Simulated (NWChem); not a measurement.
# C3H9N; SMILES CCCN

```xyz
13

C     -0.1302    -1.9133    -0.0068
C      0.5177    -0.5391    -0.0396
C     -0.4836     0.6045     0.0208
N      0.1845     1.8884    -0.0671
H      0.6218    -2.7157    -0.0436
H     -0.7244    -2.0593     0.9101
H     -0.8086    -2.0574    -0.8633
H      1.1242    -0.4155    -0.9521
H      1.2225    -0.4411     0.8065
H     -1.1144     0.4754     0.9292
H     -1.1734     0.5163    -0.8373
H      0.7695     2.0351     0.7543
H     -0.4942     2.6465    -0.0674
```
Atoms are numbered in this order, from 1.

Computed with NWChem. Coordinates come from a PBE0/def2-SVP optimisation. Level: PBE0/def2-SVP with SMD (1 M gas to 1 M solution), gas-phase geometry.

For solvent toluene:

```yaml
cavity-dispersion-structure term (kcal/mol): -0.9
dipole in solution (D): 1.46
```

Q: What are these values for solvent water?

A: 
| Property | Result |
|---|---|
| cavity-dispersion-structure term (kcal/mol) | 1.5 |
| dipole in solution (D) | 1.65 |
